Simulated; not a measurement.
**Cd2SeO: a single-point run**

The task is a single-point run on Cd2SeO. The structure is shown as the input types it. The cell is built on a prototype (ordering on zincblende) and needn't be the phase found in nature.

Method: density functional or hybrid calculation with the settings of its input, plane waves (as first typed).

1 further run of the same task is left out (set aside as unsound or not needed).

### 1 The structure to begin with

It takes space group R3m (No. 160, trigonal). The conventional cell has a = 3.915 Å, b = 3.915 Å, c = 19.782 Å, α = 90.00°, β = 90.00°, γ = 120.00°. O (site symmetry 3m) is surrounded by 4 Cd at 2.17 to 2.32 Å. Around Se (site symmetry 3m) lie 4 Cd at 2.58 to 2.64 Å. Cd (site symmetry 3m) has 3 O at 2.32 Å and 1 Se at 2.64 Å as nearest neighbours. Cd (site symmetry 3m) has 1 O at 2.17 Å and 3 Se at 2.58 Å as nearest neighbours.

The input asks for a charge of +2 e on the cell.

As a file:

```
O Se Cd
1.0
     1.95762    1.13023    6.59401
    -1.95762    1.13023    6.59401
     0.00000   -2.26047    6.59401
O Se Cd
1 1 2
Direct
  0.99873 0.99873 0.99873
  0.50471 0.50471 0.50471
  0.63799 0.63799 0.63799
  0.10857 0.10857 0.10857
```

### 2 The calculation

File input.yaml:

```yaml
crystal:
  lattice:
    - [1.9576243399, 1.1302349396, 6.594010129]
    - [-1.9576243399, 1.1302349396, 6.594010129]
    - [0.0, -2.2604698793, 6.594010129]
  atoms:
    - { symbol: O, position: [-0.0012725017, -0.0012725017, -0.0012725017] }
    - { symbol: Se, position: [0.5047071708, 0.5047071708, 0.5047071708] }
    - { symbol: Cd, position: [0.6379905773, 0.6379905773, 0.6379905773] }
    - { symbol: Cd, position: [0.1085747535, 0.1085747535, 0.1085747535] }
kpoints:
  mp_grid: { grid: [6, 6, 6] }
hamiltonian:
  xc: pbe
scf:
  occupations: { method: fermi_dirac, width: 0.02 }
  n_extra_bands: 5
  max_iter: 78
output:
  forces: true
  stress: true
  eigenvalues: true
total_charge: 2
```

On the command line:

```bash
> dft run input.yaml --threads 4 --pin off --max-ram 3686MiB --backend cpu --events-out ev --progress --plain --runs-dir out
```

What happens when this is run?

The run converged and reported no error. Convergence says nothing about whether the input makes sense.

Look at the input: total_charge is 2. The typed charge changes the electron count, so this is no longer the system that was meant.

To check: delete total_charge (the default then holds).

Of two timed runs behind this (inputs of 4 atoms), the shorter took 2.8 s of wall time and the longer 4.6 s, on 4 threads of Intel Xeon Platinum 8259CL (Skylake/Cascade Lake). Of these: PBE single point, 2.8 s. The hosts were shared, and the program was a development build.
